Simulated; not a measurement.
This script drives the Python package of the program (0.2.0).

Contents of `c2h7bosi.xyz`:
```text
12

B    -0.52740    1.96960    0.71430
C    -0.43750    0.44160    0.87590
Si    0.65130   -0.23380   -0.46970
C     0.23140   -1.82150   -1.21000
O     0.97270   -1.94810   -0.12940
H    -1.63800    2.51190    0.51210
H     0.40280    2.71230    0.78780
H    -1.39490   -0.01350    0.79010
H     0.00460    0.23780    1.91490
H     2.00290    0.37710   -0.66660
H    -0.88830   -2.16290   -0.96400
H     0.69740   -2.12570   -2.12130
```

Script `bde.py`:
```python
'''X-H bond energies of C2H7BOSi without relaxation.'''

import dft as az

params = {
    'basis': 'cc-pVDZ',
    'functional': 'r2scan',
}


def single_point(molecule, charge=0, unpaired=0):
    calc = molecule.calculation().basis(gaussian=params['basis']).functional(params['functional'])
    if charge:
        calc = calc.charge(charge)
    if unpaired:
        calc = calc.spin('collinear', total=unpaired)
    report = calc.run(threads=1, pin='off').report
    if report['published_state_doubts']:
        print('  doubts:', report['published_state_doubts'])
    return report['free_energy_ev']

def without(molecule, index):
    rest = az.Crystal.molecule()
    for i, site in enumerate(molecule.cartesian_sites):
        if i != index:
            rest = rest.atom(site.symbol, site.position_ang)
    return rest

c2h7bosi = az.Crystal.molecule_from_extxyz('c2h7bosi.xyz')

whole = single_point(c2h7bosi, 0)
hydrogen = single_point(az.Crystal.molecule().atom('H', (0, 0, 0)), 0, 1)
print(f'E(molecule) = {whole:.5f} eV, E(H) = {hydrogen:.5f} eV')
for index in [6, 8, 9]:
    radical = single_point(without(c2h7bosi, index), 0, 1)
    print(f'H{index}: homolysis {23.060548 * (radical + hydrogen - whole):.1f} kcal/mol')
    anion = single_point(without(c2h7bosi, index), -1)
    print(f'H{index}: loss of a proton {23.060548 * (anion - whole):.1f} kcal/mol')
```

It is started by `python bde.py`. Estimate its wall time and peak memory on 1 thread of Arm Neoverse V1, on a shared host.

It took about 76 s, with a peak of 0.28 GiB, for 8 runs of the engine.

Output of `python bde.py`:
```text
E(molecule) = -12783.60828 eV, E(H) = -13.58415 eV
H6: homolysis 104.4 kcal/mol
H6: loss of a proton 427.6 kcal/mol
H8: homolysis 98.7 kcal/mol
H8: loss of a proton 362.0 kcal/mol
H9: homolysis 88.4 kcal/mol
H9: loss of a proton 377.7 kcal/mol
```

Total energies depend on the basis set; only differences at equal settings carry meaning. The geometry is a force-field or estimated start, not a minimum of this method, and the basis set is short of its limit. All parts are taken at fixed geometry, without zero-point energy. Anions want diffuse functions, which this basis lacks.
